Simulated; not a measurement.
# LiCoCl3: one candidate structure, part 3 of 4

Aim: relax LiCoCl3 from this start, cubic perovskite type (Pm-3m, No. 221), and see where it ends.

DFT PBE, scalar-relativistic, plane waves, PAW.

## (6) Changed: scf.algorithm density_mixing

The input, input.yaml:

```yaml
crystal:
  lattice:
    - [4.7552578591, 0.0, 0.0]
    - [0.0, 4.7552578591, 0.0]
    - [0.0, 0.0, 4.7552578591]
  atoms:
    - { symbol: Li, position: [0.0, 0.0, 0.0] }
    - { symbol: Co, position: [0.5, 0.5, 0.5], spin: 2.21 }
    - { symbol: Cl, position: [0.0, 0.5, 0.5] }
    - { symbol: Cl, position: [0.5, 0.0, 0.5] }
    - { symbol: Cl, position: [0.5, 0.5, 0.0] }
basis:
  ecutwfc: 420
kpoints:
  mp_grid: { grid: [8, 8, 8] }
hamiltonian:
  xc: pbe
scf:
  occupations: { method: gaussian, width: 0.1 }
  algorithm: density_mixing
output:
  forces: true
  eigenvalues: true
  stress: true
magnetization:
  spin_polarized: true
```

Started as:

```
$ dft run input.yaml --threads 1 --pin off --max-ram 2560MiB --backend cpu --events-out ev --progress --plain --runs-dir out
```

Output:

```text
Warning: RAYON_NUM_THREADS=1 ignored (pool sized by the plan → 1); use --threads N
Engine: dft, aarch64-unknown-linux-gnu
Pseudopotentials: kind: paw
Pseudopotential: Li, paw, valence charge 3, recommended cutoff 420 eV (normal), Li.paw
Pseudopotential: Co, paw, valence charge 17, recommended cutoff 420 eV (normal), Co.paw
Pseudopotential: Cl, paw, valence charge 7, recommended cutoff 420 eV (normal), Cl.paw
Functional definition: PBE
  parameter kappa = 0.804
  parameter beta = 0.06672455060314922
  exchange = pbe_x(kappa = kappa, mu = beta*pi^2/3)
  correlation = pbe_c(beta = beta)
Crystal: 5 atoms, lattice volume = 107.528 Å³
Basis set: ecut = 420 eV, 2103 PW (Γ), exchange–correlation on 64×64×64 points (8 copies of the dense FFT grid, shifted against one another)
Bands: 27, of which v1, the nominal top of the filled ones, is band 21 counted from 1 (20 counted from 0)
Symmetry: 48 space group operations
Space group: Pm-3m (ITA 221), of the structure as read, at distance tolerance 4.8e-5 Å
Magnetic group: BNS 221.92 (UNI 1594), of the structure as read, at distance tolerance 4.8e-5 Å
k-points: 35 of 512
Non-local potential: Li, projectors of the file, l = 0: 3, l = 1: 2, l = 2: 1
Non-local potential: Co, projectors of the file, l = 0: 3, l = 1: 2, l = 2: 3, l = 3: 1
Non-local potential: Cl, projectors of the file, l = 0: 2, l = 1: 2, l = 2: 2
PAW form: soft (Blöchl's): semilocal exchange-correlation on the pseudo side does not see the compensation charge
PAW one-centre angular grid: Li, 110 points (default); XC on 64 Gauss nodes
PAW one-centre angular grid: Co, 590 points (default); XC on 64 Gauss nodes
PAW one-centre angular grid: Cl, 110 points (default); XC on 64 Gauss nodes
Initial density: superposition of atomic densities (chi_scale 0.1, normalization cell, long waves kept (reshape's long-wave potential 0.02 eV rms))
Starting moments: Σ|m| = 2.21 μB on 1 of 5 sites
Initial wavefunctions: pseudopotential atomic-orbital guess
Functional: x = pbe(κ = 0.804, μ = 0.2195149727645171), c = pbe(β = 0.06672455060314922)
SCF iter   1: F=—  HF=-8573.857900 eV  |F-HF|=—  |Δ(HF+E_count)|=         —  Δρ=2.04e-1 (↑5.67e-2 ↓2.04e-1)  dr2=6.08e1  dr2_m=5.72e0  M=0.486 μB ∫|m|=0.498 μB  β_m=0.30  ethr=3.10e-3  ⟨swp⟩=6.2  Hψ=8664  notcnv=0
Mixer restart at iter 1: flushing history
preconditioner: auto → Kerker (q_TF=auto, 2.323 Å⁻¹)  [metal: Δε(μ)=0.004 eV  Ē_g=9.491 eV  σ=0.100 eV  W_gap=0.02  n_scr=26 (ndim 8)  ℏωp=19.9 eV  f_vac=0.001  D(μ)=7.28/eV (n_scr^D=80)]
spin=Collinear: Kerker preconditioning applied to the charge; magnetization (m = ρ↑ − ρ↓) channel mixes plain (no charge-response kernel on spin).
SCF iter   2: F=—  HF=-8573.970784 eV  |F-HF|=—  |Δ(HF+E_count)|=   1.13e-1  Δρ=2.20e-2 (↑1.83e-2 ↓2.20e-2)  dr2=2.01e0  dr2_m=3.01e-2  M=1.684 μB ∫|m|=1.684 μB  β_m=0.31  ethr=3.10e-3  ⟨swp⟩=3.3  Hψ=5106  notcnv=0  defer=94
SCF iter   3: F=—  HF=-8573.368029 eV  |F-HF|=—  |Δ(HF+E_count)|=   6.03e-1  Δρ=1.67e-2 (↑1.29e-2 ↓1.67e-2)  dr2=1.29e0  dr2_m=1.31e-2  M=1.707 μB ∫|m|=1.708 μB  β_m=0.53  ethr=3.10e-3  ⟨swp⟩=2.0  Hψ=3093  notcnv=0  defer=90
SCF iter   4: F=—  HF=-8573.087144 eV  |F-HF|=—  |Δ(HF+E_count)|=   2.81e-1  Δρ=3.17e-2 (↑1.06e-2 ↓3.17e-2)  dr2=4.04e-1  dr2_m=3.89e-1  M=2.197 μB ∫|m|=2.200 μB  β_m=0.76  ethr=3.10e-3  ⟨swp⟩=2.9  Hψ=3320  notcnv=0  defer=90
SCF iter   5: F=—  HF=-8573.203546 eV  |F-HF|=—  |Δ(HF+E_count)|=   1.16e-1  Δρ=1.27e-2 (↑8.63e-3 ↓1.27e-2)  dr2=2.81e-1  dr2_m=5.23e-3  M=2.252 μB ∫|m|=2.260 μB  β_m=0.75  ethr=9.87e-4  ⟨swp⟩=2.1  Hψ=2744  notcnv=0  defer=97
SCF iter   6: F=—  HF=-8573.206227 eV  |F-HF|=—  |Δ(HF+E_count)|=   2.68e-3  Δρ=3.42e-3 (↑3.42e-3 ↓2.27e-3)  dr2=2.23e-2  dr2_m=4.56e-3  M=2.255 μB ∫|m|=2.264 μB  β_m=0.87  ethr=6.86e-4  ⟨swp⟩=2.0  Hψ=2878  notcnv=0  defer=97
SCF iter   7: F=—  HF=-8573.207719 eV  |F-HF|=—  |Δ(HF+E_count)|=   1.49e-3  Δρ=1.36e-3 (↑1.36e-3 ↓9.19e-4)  dr2=6.15e-3  dr2_m=5.57e-4  M=2.253 μB ∫|m|=2.260 μB  β_m=0.86  ethr=5.45e-5  ⟨swp⟩=2.1  Hψ=3614  notcnv=0  defer=108
SCF iter   8: F=—  HF=-8573.208068 eV  |F-HF|=—  |Δ(HF+E_count)|=   3.49e-4  Δρ=9.40e-4 (↑9.09e-4 ↓9.40e-4)  dr2=3.51e-3  dr2_m=1.89e-4  M=2.254 μB ∫|m|=2.261 μB  β_m=0.93  ethr=1.50e-5  ⟨swp⟩=1.0  Hψ=1899  notcnv=0  defer=111
SCF iter   9: F=—  HF=-8573.207941 eV  |F-HF|=—  |Δ(HF+E_count)|=   1.26e-4  Δρ=5.26e-4 (↑2.04e-4 ↓5.26e-4)  dr2=4.93e-4  dr2_m=6.15e-5  M=2.255 μB ∫|m|=2.262 μB  β_m=0.96  ethr=8.56e-6  ⟨swp⟩=2.5  Hψ=2549  notcnv=0  defer=111
SCF iter  10: F=—  HF=-8573.207915 eV  |F-HF|=—  |Δ(HF+E_count)|=   2.61e-5  Δρ=1.02e-4 (↑9.12e-5 ↓1.02e-4)  dr2=2.73e-6  dr2_m=8.73e-6  M=2.255 μB ∫|m|=2.263 μB  β_m=0.98  ethr=1.20e-6  ⟨swp⟩=2.1  Hψ=2783  notcnv=0  defer=110
SCF iter  11: F=—  HF=-8573.207652 eV  |F-HF|=—  |Δ(HF+E_count)|=   2.64e-4  Δρ=3.20e-5 (↑7.07e-6 ↓3.20e-5)  dr2=6.56e-7  dr2_m=2.57e-7  M=2.255 μB ∫|m|=2.263 μB  β_m=0.99  ethr=6.66e-9  ⟨swp⟩=2.0  Hψ=3357  notcnv=0  defer=110
SCF iter  12: F=—  HF=-8573.207652 eV  |F-HF|=—  |Δ(HF+E_count)|=   3.99e-7  Δρ=1.09e-5 (↑5.06e-6 ↓1.09e-5)  dr2=1.91e-7  dr2_m=9.34e-9  M=2.255 μB ∫|m|=2.263 μB  β_m=1.00  ethr=1.60e-9  ⟨swp⟩=2.0  Hψ=3340  notcnv=0  defer=111
SCF iter  13: F=—  HF=-8573.207652 eV  |F-HF|=—  |Δ(HF+E_count)|=   1.41e-8  Δρ=4.01e-6 (↑2.54e-6 ↓4.01e-6)  dr2=3.15e-8  dr2_m=6.21e-10  M=2.255 μB ∫|m|=2.263 μB  β_m=1.00  ethr=4.65e-10  ⟨swp⟩=2.0  Hψ=2112  notcnv=0  defer=111
SCF iter  14: F=-8573.207652 eV  HF=-8573.207652 eV  |F-HF|=2.10e-8  |Δ(HF+E_count)|=   8.27e-9  Δρ=3.15e-6 (↑2.28e-6 ↓3.15e-6)  dr2=2.03e-8  dr2_m=2.28e-10  M=2.255 μB ∫|m|=2.263 μB  ethr=7.68e-11  ⟨swp⟩=8.0  Hψ=9166  notcnv=0
SCF 1 converged in 14 iterations: F = -8573.207652 eV  dr2 = 2.03e-8
SCF converged after 14 iterations
Magnetization: 2.2553 μB (21.6277 up, 19.3723 down)
Absolute magnetization: 2.2630 μB (∫|ρ↑−ρ↓|, with the PAW one-centre terms)
Spin contamination: 0.0276 ħ² per cell (⟨S²⟩ above its minimum at these occupations)
Per-site moments (μB) at R_I (Å): [(0.001181920345776886, 1.3870209698648468), (2.009280094256374, 0.980771933439375), (0.045573832010790696, 0.980771933439375), (0.045573832010790946, 0.980771933439375), (0.045573832010790745, 0.980771933439375)]
Free energy (F): -8573.207652 eV
Harris-Foulkes:  -8573.207652 eV  (|F-HF|=2.10e-8)
Internal energy: -8573.169281 eV  (E = F + TS)
E sigma→0 (E₀):  -8573.188466 eV
Entropy (-TS):   -0.038371 eV (-7.674 meV/atom)
Fermi energy:    4.247796 eV
--- Per-component energies (eV) ---
  E_band       = -620.659977
  E_kinetic    = 949.427593
  E_local      = -6039.929091  (includes V_loc(G=0)·N_el)
  E_nonlocal   = 517.234140
  E_hartree    = 2515.018307
  E_xc         = -487.174422
  E_vxc        = -579.854284  (∫ρ·V_xc dr)
  E_paw        = -3518.089842  (= ΣΔE_a)
  E_vpaw       = -497.587622  (= ΣTr[D̂ρ^β])
  E_aug_tail   = 0.000364  (compensation charges beyond the density's cutoff)
  E_ewald      = -2509.656330
  E_smearing   = -0.038371  (= −TS)
  E_closure    = 0.000000  (closes the sum)
  Σ components = -8573.207652   (vs F -8573.207652, Δ=0.00e0)
--- Forces (eV/Å), atoms counted from 1 ---
  atom   1  Li    -0.00000000     0.00000000     0.00000000
  atom   2  Co     0.00000000    -0.00000000    -0.00000000
  atom   3  Cl     0.00000000    -0.00000000     0.00000000
  atom   4  Cl     0.00000000    -0.00000000     0.00000000
  atom   5  Cl    -0.00000000     0.00000000     0.00000000
  max |Σ_I F_I| component: 1.61e-28 eV/Å
--- Stress (GPa, compression-positive) ---
       -0.027463      -0.000000       0.000000
        0.000000      -0.027463       0.000000
        0.000000       0.000000      -0.027463
  P = ⅓ Tr σ = -0.0275 GPa (-0.275 kbar)
--- Band table (eV; the first three rows and the last of 70) ---
  k-point 0 ↑: bands = ["-91.8379", "-55.1298", "-55.1298", "-55.1298", "-43.3537", "-11.5128", "-10.3570", "-10.3570", "-0.6887", "-0.6887", "-0.6887", "1.8157", "1.8157", "1.9142", "1.9142", "1.9142", "2.1022", "2.1022", "2.1022", "2.2316", "2.2316", "2.2316", "6.8283", "7.2685", "11.2216", "11.2216", "12.2041"]
  k-point 1 ↑: bands = ["-91.8379", "-55.1298", "-55.1298", "-55.1298", "-43.3537", "-11.4750", "-10.3892", "-10.3551", "-0.7867", "-0.6487", "-0.6487", "1.5487", "1.6249", "1.6249", "1.8155", "1.8738", "2.1032", "2.1078", "2.1078", "2.4592", "2.4789", "2.4789", "7.0148", "7.5651", "10.8858", "11.4484", "11.7134"]
  k-point 2 ↑: bands = ["-91.8379", "-55.1299", "-55.1298", "-55.1298", "-43.3537", "-11.3712", "-10.4794", "-10.3506", "-0.9983", "-0.5377", "-0.5377", "1.1650", "1.2287", "1.2287", "1.7764", "1.8179", "2.1055", "2.1205", "2.1205", "2.7400", "2.7599", "2.7599", "7.5178", "8.3691", "10.3077", "11.2735", "11.2735"]
  k-point 34 ↓: bands = ["-89.4485", "-52.7899", "-52.7899", "-52.7899", "-43.3533", "-10.5619", "-10.5619", "-10.5619", "-2.5232", "-0.2545", "-0.2545", "-0.2545", "0.3322", "0.3322", "2.8985", "2.8985", "2.8985", "4.3277", "4.3277", "4.3277", "6.9285", "6.9285", "7.6811", "10.6306", "10.6306", "10.6306", "11.7536"]
```

Run time: 18 s. Hardware: 1 thread of Arm Neoverse V1, shared host; peak memory 0.45 GiB.

```
    run     ending  energy change  pressure (GPa)  gap (eV)  abs. moment (μB)  force (eV/Å)  cycles  time
 step 5  converged              0             0.0      0.00              2.26          0.00       -  33 s
variant  converged   0.0 meV/atom             0.0      0.00              2.26          0.00      14  18 s
```

With the changed solver the energy agrees within 0.5 meV/atom.

## (7) Reference for the rattle test

The input, input.yaml:

```yaml
crystal:
  lattice:
    - [4.7552578591, 0.0, 0.0]
    - [0.0, 4.7552578591, 0.0]
    - [0.0, 0.0, 4.7552578591]
  atoms:
    - { symbol: Li, position: [0.0, 0.0, 0.0] }
    - { symbol: Co, position: [0.5, 0.5, 0.5], spin: 2.21 }
    - { symbol: Cl, position: [0.0, 0.5, 0.5] }
    - { symbol: Cl, position: [0.5, 0.0, 0.5] }
    - { symbol: Cl, position: [0.5, 0.5, 0.0] }
basis:
  ecutwfc: 420
kpoints:
  mp_grid: { grid: [6, 6, 6] }
hamiltonian:
  xc: pbe
scf:
  occupations: { method: gaussian, width: 0.1 }
output:
  forces: true
  stress: true
  eigenvalues: true
  populations: true
magnetization:
  spin_polarized: true
```

Started as:

```
$ dft run input.yaml --threads 1 --pin off --max-ram 2560MiB --backend cpu --events-out ev --progress --plain --runs-dir out
```

Output (excerpt; [...] marks lines left out):

```text
Warning: RAYON_NUM_THREADS=1 ignored (pool sized by the plan → 1); use --threads N
[...]
[... 5 set-up lines as earlier in the session ...]
[...]
Crystal: 5 atoms, lattice volume = 107.528 Å³
[...]
        0.767393      -0.049628      -0.049628
       -0.049628       0.767393      -0.049628
       -0.049628      -0.049628       0.767393
  P = ⅓ Tr σ = 0.7674 GPa (7.674 kbar)
--- Band table (eV; the first three rows and the last of 64) ---
[... band rows left out ...]
[...]
--- Löwdin populations: 5 sites ---
  site symbol       q [e]    m [muB]
     0     Li      2.2474     0.0005
     1     Co     16.0428     2.1992
     2     Cl      7.5005     0.0932
     3     Cl      7.5005     0.0932
     4     Cl      7.5005     0.0932
  spilling = 0.005077 (of n_electrons = 41.000000)
```

Wall time 75 s (1 thread of Arm Neoverse V1, shared host); peak memory 0.66 GiB.

Site by site:

```
atom  moment in the atom's sphere (μB)  Löwdin electrons
 Li1                              0.00              2.25
 Co2                              2.17             16.04
 Cl3                              0.06              7.50
 Cl4                              0.06              7.50
 Cl5                              0.06              7.50
```

The Löwdin counts miss 0.21 of the 41 electrons, which the atomic orbitals do not span, so they are no charges.

(Continued in part 4 of 4.)
